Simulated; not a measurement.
# RbTi2: a trial structure relaxed

Aim: relax RbTi2 from this start, AlB2 type (P6/mmm, No. 191), and see where it ends.

Computed with an electronic-structure code (DFT PBE, scalar-relativistic, plane waves, PAW, unless a step's input says otherwise).

1 further run of the same task is left out (it didn't finish).

## Step 1: The starting structure

Symmetry: P6/mmm, No. 191, hexagonal system. Conventional cell: a = 4.127 Å, b = 4.127 Å, c = 4.456 Å, α = 90.00°, β = 90.00°, γ = 120.00°. Rb (site symmetry 6/mmm) has 12 Ti at 3.26 Å as nearest neighbours. Around Ti (site symmetry -6m2) lie 3 Ti at 2.38 Å.

As a file:

```cif
data_structure
_symmetry_space_group_name_H-M 'P 1'
_symmetry_Int_Tables_number 1
_cell_length_a 4.1271
_cell_length_b 4.1271
_cell_length_c 4.4561
_cell_angle_alpha 90.000
_cell_angle_beta 90.000
_cell_angle_gamma 120.000
_cell_volume 65.73
loop_
_atom_site_label
_atom_site_type_symbol
_atom_site_fract_x
_atom_site_fract_y
_atom_site_fract_z
_atom_site_occupancy
Rb1 Rb 0.00000 0.00000 0.00000 1
Ti1 Ti 0.33333 0.66667 0.50000 1
Ti2 Ti 0.66667 0.33333 0.50000 1
```

## Step 2: Probe: one point at the start

input.yaml

```yaml
crystal:
  lattice:
    - [4.12706105, 0.0, 0.0]
    - [-2.063530525, 3.5741397123, 0.0]
    - [0.0, 0.0, 4.4561290407]
  atoms:
    - { symbol: Rb, position: [0.0, 0.0, 0.0] }
    - { symbol: Ti, position: [0.3333333333, 0.6666666667, 0.5] }
    - { symbol: Ti, position: [0.6666666667, 0.3333333333, 0.5] }
basis:
  ecutwfc: 420
kpoints:
  mp_grid: { grid: [6, 6, 4] }
hamiltonian:
  xc: pbe
scf:
  occupations: { method: gaussian, width: 0.1 }
  lower_state_search: "off"
output:
  forces: true
  stress: true
  eigenvalues: true
```

Run with:

```sh
$ dft run input.yaml --threads 1 --pin off --max-ram 2560MiB --backend cpu --events-out ev --progress --plain --runs-dir out
```

Log (excerpt; [...] marks lines left out):

```text
Warning: RAYON_NUM_THREADS=1 ignored (pool sized by the plan → 1); use --threads N
[...]
Pseudopotentials: kind: paw
Pseudopotential: Rb, paw, valence charge 9, recommended cutoff 420 eV (normal), Rb.paw
Pseudopotential: Ti, paw, valence charge 12, recommended cutoff 420 eV (normal), Ti.paw
Functional definition: PBE
[...]
Crystal: 3 atoms, lattice volume = 65.731 Å³
Basis set: ecut = 420 eV, 1275 PW (Γ), exchange–correlation on 60×60×60 points (8 copies of the dense FFT grid, shifted against one another)
Bands: 21, of which v1, the nominal top of the filled ones, is band 17 counted from 1 (16 counted from 0)
Symmetry: 24 space group operations
Space group: P6/mmm (ITA 191), of the structure as read, at distance tolerance 4.0e-5 Å
k-points: 21 of 144
[...]
SCF iter   1: F=—  HF=-8260.126811 eV  |F-HF|=—  |Δ(HF+E_count)|=         —  Δρ=1.23e-2  dr2=2.14e-1  ethr=1.77e-3  ⟨swp⟩=5.1  Hψ=2059  notcnv=0
[...]
SCF iter   7: F=-8260.096075 eV  HF=-8260.096075 eV  |F-HF|=3.82e-8  |Δ(HF+E_count)|=   4.71e-7  Δρ=8.09e-6  dr2=3.23e-8  ethr=3.03e-10  ⟨swp⟩=3.9  Hψ=1976  notcnv=0
[...]
SCF converged after 7 iterations
Free energy (F): -8260.096075 eV
[...]
E sigma→0 (E₀):  -8260.080015 eV
Entropy (-TS):   -0.032121 eV (-10.707 meV/atom)
Fermi energy:    10.874468 eV
[...]
--- Forces (eV/Å), atoms counted from 1 ---
  atom   1  Rb     0.00000000     0.00000000     0.00000000
  atom   2  Ti     0.00000000     0.00000000     0.00000000
  atom   3  Ti     0.00000000    -0.00000000     0.00000000
[...]
--- Stress (GPa, compression-positive) ---
       18.649427       0.000000       0.000000
        0.000000      18.649427       0.000000
        0.000000       0.000000      11.697639
  P = ⅓ Tr σ = 16.3322 GPa (163.322 kbar)
--- Band table (eV; the first three rows and the last of 21) ---
  k-point 0: bands = ["-45.4336", "-44.9164", "-22.1529", "-22.1529", "-21.8061", "-21.4234", "-20.9338", "-20.9338", "-16.1324", "-0.4136", "-0.1911", "-0.1911", "6.8168", "9.3174", "10.9824", "10.9824", "11.6184", "11.6184", "11.9979", "11.9979", "13.1211"]
[...]
```

Run time: 1.6 s. Hardware: 1 thread of Arm Neoverse V2, shared host; peak memory 0.32 GiB.

The probe gives pressure 16.3 GPa, largest force 0.00 eV/Å, gap on this mesh none (metal). With stress or forces this large, a rough relaxation on a coarse mesh goes ahead of the careful one.

## Step 3: Coarse relaxation

Changes to input.yaml since step 2:

```diff
@@ -22 +22,6 @@
   eigenvalues: true
+relax:
+  adjacent_minimum: "off"
+  f_tol: 0.04
+  max_steps: 70
+  cell: { stress_tol: 0.4 }
```

Run with:

```sh
$ dft run input.yaml --threads 1 --pin off --max-ram 2560MiB --backend cpu --events-out ev --progress --plain --runs-dir out
```

Log:

```text
Warning: RAYON_NUM_THREADS=1 ignored (pool sized by the plan → 1); use --threads N
Engine: dft, aarch64-unknown-linux-gnu
[... 4 set-up lines as earlier in the session ...]
  parameter kappa = 0.804
  parameter beta = 0.06672455060314922
  exchange = pbe_x(kappa = kappa, mu = beta*pi^2/3)
  correlation = pbe_c(beta = beta)
Crystal: 3 atoms, lattice volume = 65.731 Å³
Basis set: ecut = 420 eV, 1275 PW (Γ), exchange–correlation on 60×60×60 points (8 copies of the dense FFT grid, shifted against one another)
Bands: 21, of which v1, the nominal top of the filled ones, is band 17 counted from 1 (16 counted from 0)
[... 2 set-up lines as earlier in the session ...]
k-points: 21 of 144
Non-local potential: Rb, projectors of the file, l = 0: 3, l = 1: 2, l = 2: 2
Non-local potential: Ti, projectors of the file, l = 0: 3, l = 1: 2, l = 2: 3, l = 3: 1
PAW form: soft (Blöchl's): semilocal exchange-correlation on the pseudo side does not see the compensation charge
PAW one-centre angular grid: Rb, 110 points (default); XC on 64 Gauss nodes
PAW one-centre angular grid: Ti, 590 points (default); XC on 64 Gauss nodes
Initial density: superposition of atomic densities (neutral atoms: chi_scale 0, normalization atom), corrected by the library's trained network
Initial wavefunctions: pseudopotential atomic-orbital guess
Functional: x = pbe(κ = 0.804, μ = 0.2195149727645171), c = pbe(β = 0.06672455060314922)
SCF iter   1: F=—  HF=-8260.126811 eV  |F-HF|=—  |Δ(HF+E_count)|=         —  Δρ=1.23e-2  dr2=2.14e-1  ethr=1.77e-3  ⟨swp⟩=5.1  Hψ=2059  notcnv=0
preconditioner: auto → Kerker (q_TF=auto, 2.432 Å⁻¹)  [metal: Δε(μ)=0.035 eV  Ē_g=5.935 eV  σ=0.100 eV  W_gap=0.20  n_scr=20 (ndim 8)  ℏωp=17.7 eV  f_vac=0.000  D(μ)=6.56/eV (n_scr^D=84)]
SCF iter   2: F=—  HF=-8260.105679 eV  |F-HF|=—  |Δ(HF+E_count)|=   2.11e-2  Δρ=6.57e-3  dr2=6.00e-2  ethr=6.48e-4  ⟨swp⟩=2.0  Hψ=669  notcnv=0  defer=2
SCF iter   3: F=—  HF=-8260.096498 eV  |F-HF|=—  |Δ(HF+E_count)|=   9.18e-3  Δρ=1.53e-3  dr2=3.78e-3  ethr=1.82e-4  ⟨swp⟩=2.0  Hψ=484  notcnv=0  defer=2
SCF iter   4: F=—  HF=-8260.096011 eV  |F-HF|=—  |Δ(HF+E_count)|=   4.87e-4  Δρ=6.90e-4  dr2=2.72e-4  ethr=1.14e-5  ⟨swp⟩=2.0  Hψ=522  notcnv=0  defer=2
SCF iter   5: F=—  HF=-8260.096002 eV  |F-HF|=—  |Δ(HF+E_count)|=   8.74e-6  Δρ=1.70e-4  dr2=1.01e-5  ethr=8.24e-7  ⟨swp⟩=2.4  Hψ=707  notcnv=0  defer=2
SCF iter   6: F=—  HF=-8260.096074 eV  |F-HF|=—  |Δ(HF+E_count)|=   7.24e-5  Δρ=4.46e-5  dr2=1.14e-6  ethr=3.05e-8  ⟨swp⟩=2.0  Hψ=731  notcnv=0  defer=2
SCF iter   7: F=-8260.096075 eV  HF=-8260.096075 eV  |F-HF|=3.82e-8  |Δ(HF+E_count)|=   4.71e-7  Δρ=8.09e-6  dr2=3.23e-8  ethr=3.03e-10  ⟨swp⟩=3.9  Hψ=1976  notcnv=0
SCF 1 converged in 7 iterations: F = -8260.096075 eV  dr2 = 3.23e-8
relax step   1: F+E_penalty+E_count = -8260.09607493 eV  Δ(F+E_penalty+E_count) = +0.000e0 eV  max|allowed force component| = 2.961e-16 eV/Å  Δτ_max = 0.0000 Å  P = +16.332 GPa  Ω = 65.731 Å³  (7 SCF iters, dr2 threshold 1.00e-7 eV, accepted)
Crystal: 3 atoms, lattice volume = 75.264 Å³
Basis set: ecut = 420 eV, 1473 PW (Γ), exchange–correlation on 60×60×60 points (8 copies of the dense FFT grid, shifted against one another)
Initial density: handed on by an earlier stage of this run
Initial wavefunctions: those handed on with the density
iter 1 solved again at ethr=2.02e-3 eV; its pass at ethr=3.10e-3 eV (dr2=6.66e-1 eV) is discarded
SCF iter   1: F=—  HF=-8260.914421 eV  |F-HF|=—  |Δ(HF+E_count)|=         —  Δρ=1.74e-2  dr2=6.61e-1  ethr=2.02e-3  ⟨swp⟩=1.0  Hψ=2621  notcnv=0
preconditioner: auto → Kerker (q_TF=auto, 2.378 Å⁻¹)  [metal: Δε(μ)=0.040 eV  Ē_g=6.110 eV  σ=0.100 eV  W_gap=0.22  n_scr=20 (ndim 8)  ℏωp=16.6 eV  f_vac=0.000  D(μ)=9.95/eV (n_scr^D=144)]
SCF iter   2: F=—  HF=-8260.842770 eV  |F-HF|=—  |Δ(HF+E_count)|=   7.17e-2  Δρ=7.51e-3  dr2=1.56e-1  ethr=2.00e-3  ⟨swp⟩=2.0  Hψ=511  notcnv=0
SCF iter   3: F=—  HF=-8260.814520 eV  |F-HF|=—  |Δ(HF+E_count)|=   2.82e-2  Δρ=2.47e-3  dr2=1.78e-2  ethr=4.72e-4  ⟨swp⟩=2.0  Hψ=524  notcnv=0
SCF iter   4: F=—  HF=-8260.810892 eV  |F-HF|=—  |Δ(HF+E_count)|=   3.63e-3  Δρ=1.26e-3  dr2=1.19e-3  ethr=5.38e-5  ⟨swp⟩=2.0  Hψ=541  notcnv=0
SCF iter   5: F=—  HF=-8260.810844 eV  |F-HF|=—  |Δ(HF+E_count)|=   4.82e-5  Δρ=2.47e-4  dr2=4.26e-5  ethr=3.59e-6  ⟨swp⟩=2.1  Hψ=660  notcnv=0
SCF iter   6: F=—  HF=-8260.811066 eV  |F-HF|=—  |Δ(HF+E_count)|=   2.21e-4  Δρ=6.73e-5  dr2=3.23e-6  ethr=1.29e-7  ⟨swp⟩=3.0  Hψ=814  notcnv=0
SCF iter   7: F=-8260.811067 eV  HF=-8260.811067 eV  |F-HF|=4.26e-8  |Δ(HF+E_count)|=   1.46e-6  Δρ=1.53e-5  dr2=1.94e-7  ethr=9.09e-10  ⟨swp⟩=7.0  Hψ=2212  notcnv=0
SCF 2 converged in 7 iterations: F = -8260.811067 eV  dr2 = 1.94e-7
relax step   2: F+E_penalty+E_count = -8260.81106730 eV  Δ(F+E_penalty+E_count) = -7.150e-1 eV  max|allowed force component| = 4.503e-16 eV/Å  Δτ_max = 0.0000 Å  P = +8.610 GPa  Ω = 75.264 Å³  energy of the carried Pulay correction = -6.886e-4 eV  (7 SCF iters, dr2 threshold 3.00e-7 eV, accepted)
Crystal: 3 atoms, lattice volume = 86.002 Å³
Basis set: ecut = 420 eV, 1667 PW (Γ), exchange–correlation on 60×60×60 points (8 copies of the dense FFT grid, shifted against one another)
iter 1 solved again at ethr=1.46e-3 eV; its pass at ethr=3.10e-3 eV (dr2=4.83e-1 eV) is discarded
SCF iter   1: F=—  HF=-8261.265743 eV  |F-HF|=—  |Δ(HF+E_count)|=         —  Δρ=1.38e-2  dr2=4.74e-1  ethr=1.46e-3  ⟨swp⟩=1.0  Hψ=2637  notcnv=0
preconditioner: auto → Kerker (q_TF=auto, 2.326 Å⁻¹)  [metal: Δε(μ)=0.002 eV  Ē_g=5.914 eV  σ=0.100 eV  W_gap=0.01  n_scr=20 (ndim 8)  ℏωp=15.5 eV  f_vac=0.000  D(μ)=11.56/eV (n_scr^D=162)]
SCF iter   2: F=—  HF=-8261.218086 eV  |F-HF|=—  |Δ(HF+E_count)|=   4.77e-2  Δρ=6.05e-3  dr2=1.12e-1  ethr=1.44e-3  ⟨swp⟩=2.0  Hψ=504  notcnv=0
SCF iter   3: F=—  HF=-8261.200093 eV  |F-HF|=—  |Δ(HF+E_count)|=   1.80e-2  Δρ=2.03e-3  dr2=1.59e-2  ethr=3.40e-4  ⟨swp⟩=1.8  Hψ=478  notcnv=0
SCF iter   4: F=—  HF=-8261.197001 eV  |F-HF|=—  |Δ(HF+E_count)|=   3.09e-3  Δρ=1.05e-3  dr2=1.19e-3  ethr=4.81e-5  ⟨swp⟩=2.0  Hψ=526  notcnv=0
SCF iter   5: F=—  HF=-8261.196863 eV  |F-HF|=—  |Δ(HF+E_count)|=   1.38e-4  Δρ=2.31e-4  dr2=5.02e-5  ethr=3.61e-6  ⟨swp⟩=2.5  Hψ=632  notcnv=0
SCF iter   6: F=—  HF=-8261.197050 eV  |F-HF|=—  |Δ(HF+E_count)|=   1.87e-4  Δρ=5.68e-5  dr2=2.77e-6  ethr=1.52e-7  ⟨swp⟩=2.9  Hψ=795  notcnv=0
SCF iter   7: F=-8261.197052 eV  HF=-8261.197052 eV  |F-HF|=1.26e-8  |Δ(HF+E_count)|=   1.92e-6  Δρ=1.53e-5  dr2=2.51e-7  ethr=9.09e-10  ⟨swp⟩=7.1  Hψ=2232  notcnv=0
SCF 3 converged in 7 iterations: F = -8261.197052 eV  dr2 = 2.51e-7
relax step   3: F+E_penalty+E_count = -8261.19705198 eV  Δ(F+E_penalty+E_count) = -3.860e-1 eV  max|allowed force component| = 2.591e-16 eV/Å  Δτ_max = 0.0000 Å  P = +3.305 GPa  Ω = 86.002 Å³  energy of the carried Pulay correction = -1.362e-3 eV  (7 SCF iters, dr2 threshold 3.00e-7 eV, accepted)
[... from here on, the SCF cycles and remarks between the steps are left out ...]
relax step   4: F+E_penalty+E_count = -8261.28621119 eV  Δ(F+E_penalty+E_count) = -8.916e-2 eV  max|allowed force component| = 1.449e-16 eV/Å  Δτ_max = 0.0000 Å  P = +0.070 GPa  Ω = 94.757 Å³  energy of the carried Pulay correction = -1.841e-3 eV  (7 SCF iters, dr2 threshold 3.00e-7 eV, accepted)
relax step   5: F+E_penalty+E_count = -8261.28800107 eV  Δ(F+E_penalty+E_count) = -1.790e-3 eV  max|allowed force component| = 1.419e-16 eV/Å  Δτ_max = 0.0000 Å  P = -0.060 GPa  Ω = 95.328 Å³  energy of the carried Pulay correction = -1.867e-3 eV  (6 SCF iters, dr2 threshold 3.00e-7 eV, accepted)
relax step   6: F+E_penalty+E_count = -8261.29074384 eV  Δ(F+E_penalty+E_count) = -2.743e-3 eV  max|allowed force component| = 2.776e-17 eV/Å  Δτ_max = 0.0000 Å  P = -0.265 GPa  Ω = 96.561 Å³  energy of the carried Pulay correction = -1.916e-3 eV  (8 SCF iters, accepted)
relax step   7: F+E_penalty+E_count = -8261.36846006 eV  Δ(F+E_penalty+E_count) = -7.772e-2 eV  max|allowed force component| = 0.000e0 eV/Å  Δτ_max = 0.0000 Å  P = +1.197 GPa  Ω = 96.561 Å³  stress off target by 1.82e0 GPa  SCF on the basis re-selected at this cell (its energy is not comparable with the rows above)  (7 SCF iters)
relax step   8: F+E_penalty+E_count = -8261.41144277 eV  Δ(F+E_penalty+E_count) = -4.298e-2 eV  max|allowed force component| = 1.095e-16 eV/Å  Δτ_max = 0.0000 Å  P = +0.720 GPa  Ω = 100.630 Å³  energy of the carried Pulay correction = -2.432e-4 eV  (7 SCF iters, dr2 threshold 3.00e-7 eV, accepted)
relax step   9: F+E_penalty+E_count = -8261.44415110 eV  Δ(F+E_penalty+E_count) = -3.271e-2 eV  max|allowed force component| = 2.005e-17 eV/Å  Δτ_max = 0.0000 Å  P = +0.340 GPa  Ω = 104.121 Å³  energy of the carried Pulay correction = -5.695e-4 eV  (7 SCF iters, dr2 threshold 3.00e-7 eV, accepted)
relax step  10: F+E_penalty+E_count = -8261.46576843 eV  Δ(F+E_penalty+E_count) = -2.162e-2 eV  max|allowed force component| = 1.542e-18 eV/Å  Δτ_max = 0.0000 Å  P = +0.098 GPa  Ω = 106.776 Å³  energy of the carried Pulay correction = -8.196e-4 eV  (7 SCF iters, dr2 threshold 3.00e-7 eV, accepted)
relax step  11: F+E_penalty+E_count = -8261.47150195 eV  Δ(F+E_penalty+E_count) = -5.734e-3 eV  max|allowed force component| = 2.236e-17 eV/Å  Δτ_max = 0.0000 Å  P = +0.011 GPa  Ω = 108.119 Å³  energy of the carried Pulay correction = -9.507e-4 eV  (7 SCF iters, dr2 threshold 3.00e-7 eV, accepted)
relax step  12: F+E_penalty+E_count = -8261.47929122 eV  Δ(F+E_penalty+E_count) = -7.789e-3 eV  max|allowed force component| = 1.850e-17 eV/Å  Δτ_max = 0.0000 Å  P = +0.160 GPa  Ω = 108.119 Å³  stress off target by 4.07e-1 GPa  SCF on the basis re-selected at this cell (its energy is not comparable with the rows above)  (7 SCF iters)
relax step  13: F+E_penalty+E_count = -8261.48225130 eV  Δ(F+E_penalty+E_count) = -2.960e-3 eV  max|allowed force component| = 1.850e-17 eV/Å  Δτ_max = 0.0000 Å  P = +0.059 GPa  Ω = 109.414 Å³  energy of the carried Pulay correction = -5.379e-5 eV  (7 SCF iters, dr2 threshold 3.00e-7 eV, accepted)
relax step  14: F+E_penalty+E_count = -8261.48297023 eV  Δ(F+E_penalty+E_count) = -7.189e-4 eV  max|allowed force component| = 1.850e-17 eV/Å  Δτ_max = 0.0000 Å  P = -0.000 GPa  Ω = 110.363 Å³  energy of the carried Pulay correction = -1.013e-4 eV  (8 SCF iters, accepted)
iter 1 solved again at ethr=1.60e-7 eV; its pass at ethr=3.10e-3 eV (dr2=5.28e-5 eV) is discarded
SCF iter   1: F=—  HF=-8261.482694 eV  |F-HF|=—  |Δ(HF+E_count)|=         —  Δρ=1.10e-4  dr2=4.30e-7  ethr=1.60e-7  ⟨swp⟩=3.4  Hψ=3191  notcnv=0
preconditioner: auto → Kerker (q_TF=auto, 2.231 Å⁻¹)  [metal: Δε(μ)=0.005 eV  Ē_g=5.666 eV  σ=0.100 eV  W_gap=0.03  n_scr=22 (ndim 8)  ℏωp=13.7 eV  f_vac=0.000  D(μ)=15.21/eV (n_scr^D=236)]
SCF iter   2: F=—  HF=-8261.482960 eV  |F-HF|=—  |Δ(HF+E_count)|=   2.66e-4  Δρ=5.55e-5  dr2=8.12e-8  ethr=1.30e-9  ⟨swp⟩=2.1  Hψ=669  notcnv=0
SCF iter   3: F=—  HF=-8261.483033 eV  |F-HF|=—  |Δ(HF+E_count)|=   7.37e-5  Δρ=8.40e-6  dr2=4.30e-9  ethr=2.46e-10  ⟨swp⟩=2.1  Hψ=694  notcnv=0
SCF iter   4: F=—  HF=-8261.483035 eV  |F-HF|=—  |Δ(HF+E_count)|=   1.69e-6  Δρ=1.03e-6  dr2=2.41e-9  ethr=1.30e-11  ⟨swp⟩=2.4  Hψ=779  notcnv=0
iter 5 did not close the SCF: its close was put off for the readings that it lacked (scf_convergence_deferred on its scf_iter line)
SCF iter   5: F=-8261.483035 eV  HF=-8261.483035 eV  |F-HF|=2.44e-10  |Δ(HF+E_count)|=   8.64e-9  Δρ=4.26e-7  dr2=5.55e-10  ethr=7.31e-12  ⟨swp⟩=1.0  Hψ=442  notcnv=0
SCF iter   6: F=-8261.483035 eV  HF=-8261.483035 eV  |F-HF|=1.35e-10  |Δ(HF+E_count)|=  6.73e-11  Δρ=1.92e-7  dr2=2.14e-10  ethr=1.68e-12  ⟨swp⟩=2.0  Hψ=1275  notcnv=0
SCF 15 converged in 6 iterations: F = -8261.483035 eV  dr2 = 2.14e-10
relax step  15: F+E_penalty+E_count = -8261.48303517 eV  Δ(F+E_penalty+E_count) = -6.494e-5 eV  max|allowed force component| = 2.005e-17 eV/Å  Δτ_max = 0.0000 Å  P = -0.003 GPa  Ω = 110.363 Å³  stress off target by 4.67e-3 GPa  SCF on the basis re-selected at this cell (its energy is not comparable with the rows above)  (6 SCF iters)
basis re-selected at this cell: Δ(F+E_penalty+E_count) = -6.494e-5 eV, ΔP = -0.003 GPa vs the last step (what re-selecting the basis moved, of the pressure what is left beyond the Pulay correction that the steps carried, after the strain that the cell walked since its last selection, with what the two solves' SCF thresholds leave and, on support functions, any second-order correction that the steps lacked; it is no measure of the basis error at this ecutwfc). This SCF's stress stands 4.67e-3 GPa from its target on what of the cell is left free (relax.cell.stress_tol is 4.00e-1 GPa) and its largest allowed force component is 2.00e-17 eV/Å (relax.f_tol is 4.00e-2 eV/Å): within both
SCF converged after 6 iterations
Free energy (F): -8261.483035 eV
Harris-Foulkes:  -8261.483035 eV  (|F-HF|=1.35e-10)
Internal energy: -8261.406980 eV  (E = F + TS)
E sigma→0 (E₀):  -8261.445008 eV
Entropy (-TS):   -0.076055 eV (-25.352 meV/atom)
Fermi energy:    5.546177 eV
--- Per-component energies (eV) ---
  E_band       = -571.437169
  E_kinetic    = 735.986123
  E_local      = -3507.205293  (includes V_loc(G=0)·N_el)
  E_nonlocal   = 197.349020
  E_hartree    = 1380.327552
  E_xc         = -320.645213
  E_vxc        = -374.239347  (∫ρ·V_xc dr)
  E_paw        = -4716.462647  (= ΣΔE_a)
  E_vpaw       = -383.983636  (= ΣTr[D̂ρ^β])
  E_aug_tail   = 0.000247  (compensation charges beyond the density's cutoff)
  E_ewald      = -2030.756769
  E_smearing   = -0.076055  (= −TS)
  E_closure    = 0.000000  (closes the sum)
  Σ components = -8261.483035   (vs F -8261.483035, Δ=0.00e0)
--- Forces (eV/Å), atoms counted from 1 ---
  atom   1  Rb     0.00000000     0.00000000     0.00000000
  atom   2  Ti     0.00000000     0.00000000     0.00000000
  atom   3  Ti     0.00000000    -0.00000000     0.00000000
  max |Σ_I F_I| component: 2.31e-18 eV/Å
--- Stress (GPa, compression-positive) ---
       -0.004668      -0.000000       0.000000
       -0.000000      -0.004668       0.000000
        0.000000       0.000000      -0.000244
  P = ⅓ Tr σ = -0.0032 GPa (-0.032 kbar)
--- Band table (eV; the first three rows and the last of 21) ---
  k-point 0: bands = ["-51.2129", "-51.0011", "-27.6613", "-27.6613", "-27.6410", "-27.4731", "-27.0452", "-27.0452", "-21.9450", "-6.0289", "-6.0044", "-6.0044", "1.7514", "4.7218", "5.6974", "5.6974", "6.1210", "6.1210", "6.2446", "6.2659", "6.2659"]
  k-point 1: bands = ["-51.2129", "-51.0011", "-27.6613", "-27.6613", "-27.6410", "-27.4731", "-27.0452", "-27.0452", "-21.9449", "-6.0382", "-6.0043", "-6.0043", "1.9721", "4.5188", "5.6684", "5.6684", "5.7328", "6.0927", "6.0927", "6.2754", "6.2754"]
  k-point 2: bands = ["-51.2129", "-51.0011", "-27.6613", "-27.6613", "-27.6410", "-27.4731", "-27.0452", "-27.0452", "-21.9448", "-6.0475", "-6.0043", "-6.0043", "2.2674", "4.1405", "5.5002", "5.6410", "5.6410", "6.0658", "6.0658", "6.2837", "6.2837"]
  k-point 20: bands = ["-51.1078", "-51.1078", "-27.7427", "-27.5572", "-27.5572", "-27.3555", "-27.3555", "-26.9604", "-21.9298", "-6.1726", "-6.1726", "-5.9857", "4.3003", "4.7428", "4.7937", "4.7937", "5.7309", "5.7309", "6.1489", "6.1489", "6.9769"]
--- Relaxed structure (12 steps of the walk, 12 accepted, 3 SCFs on fresh bases) ---
  F+E_penalty+E_count = -8261.48303517 eV   max|allowed force component| = 2.005e-17 eV/Å   (the final SCF, on the basis selected at the relaxed cell)
  cell:  # Å, volume = 110.3631 Å³
    - [4.501372916188857, -2.1008096816384982e-33, 0.0]
    - [-2.2506864580944286, 3.898303297326791, 0.0]
    - [0.0, 0.0, 6.289314535261406]
  atoms:
    - { symbol: Rb, position: [-1.9989884834686667e-34, -1.9757882169933136e-34, 0.0] }
    - { symbol: Ti, position: [0.3333333333333333, 0.6666666666666666, 0.5] }
    - { symbol: Ti, position: [0.6666666666666666, 0.3333333333333333, 0.5] }
```

Wall time 37 s (1 thread of Arm Neoverse V2, shared host); peak memory 0.38 GiB.

The steps of the relaxation:

| step | E - E(step 1) (eV/cell) | largest force component (eV/Å) | pressure (GPa) | volume (Å³) |
| --- | --- | --- | --- | --- |
| 1 | 0.0000 | 0.0000 | 16.33 | 65.73 |
| 2 | -0.7150 | 0.0000 | 8.61 | 75.26 |
| 3 | -1.1010 | 0.0000 | 3.30 | 86.00 |
| 4 | -1.1901 | 0.0000 | 0.07 | 94.76 |
| 5 | -1.1919 | 0.0000 | -0.06 | 95.33 |
| 6 | -1.1947 | 0.0000 | -0.27 | 96.56 |
| 7 | -1.2724 | 0.0000 | 1.20 | 96.56 |
| 8 | -1.3154 | 0.0000 | 0.72 | 100.63 |
| 9 | -1.3481 | 0.0000 | 0.34 | 104.12 |
| 10 | -1.3697 | 0.0000 | 0.10 | 106.78 |
| 11 | -1.3754 | 0.0000 | 0.01 | 108.12 |
| 12 | -1.3832 | 0.0000 | 0.16 | 108.12 |
| 13 | -1.3862 | 0.0000 | 0.06 | 109.41 |
| 14 | -1.3869 | 0.0000 | 0.00 | 110.36 |
| 15 | -1.3870 | 0.0000 | 0.00 | 110.36 |

Step 1 is the start. Steps 7, 12, 15 each repeat the geometry before them on a plane-wave basis chosen anew, so the energy can jump there without any move.

|  | before | after | change |
| --- | --- | --- | --- |
| a (Å) | 4.127 | 4.501 | +9.1 % |
| b (Å) | 4.127 | 4.501 | +9.1 % |
| c (Å) | 4.456 | 6.289 | +41.1 % |
| volume (Å³/atom) | 21.91 | 36.79 | +67.9 % |
| shortest distance (Å) | 2.383 | 2.599 | +9.1 % |
| space group (0.01 Å) | P6/mmm | P6/mmm | same |

The run keeps the 24 symmetry operations of the start, so it could not have lowered the symmetry.

[end of part 1 of 2]
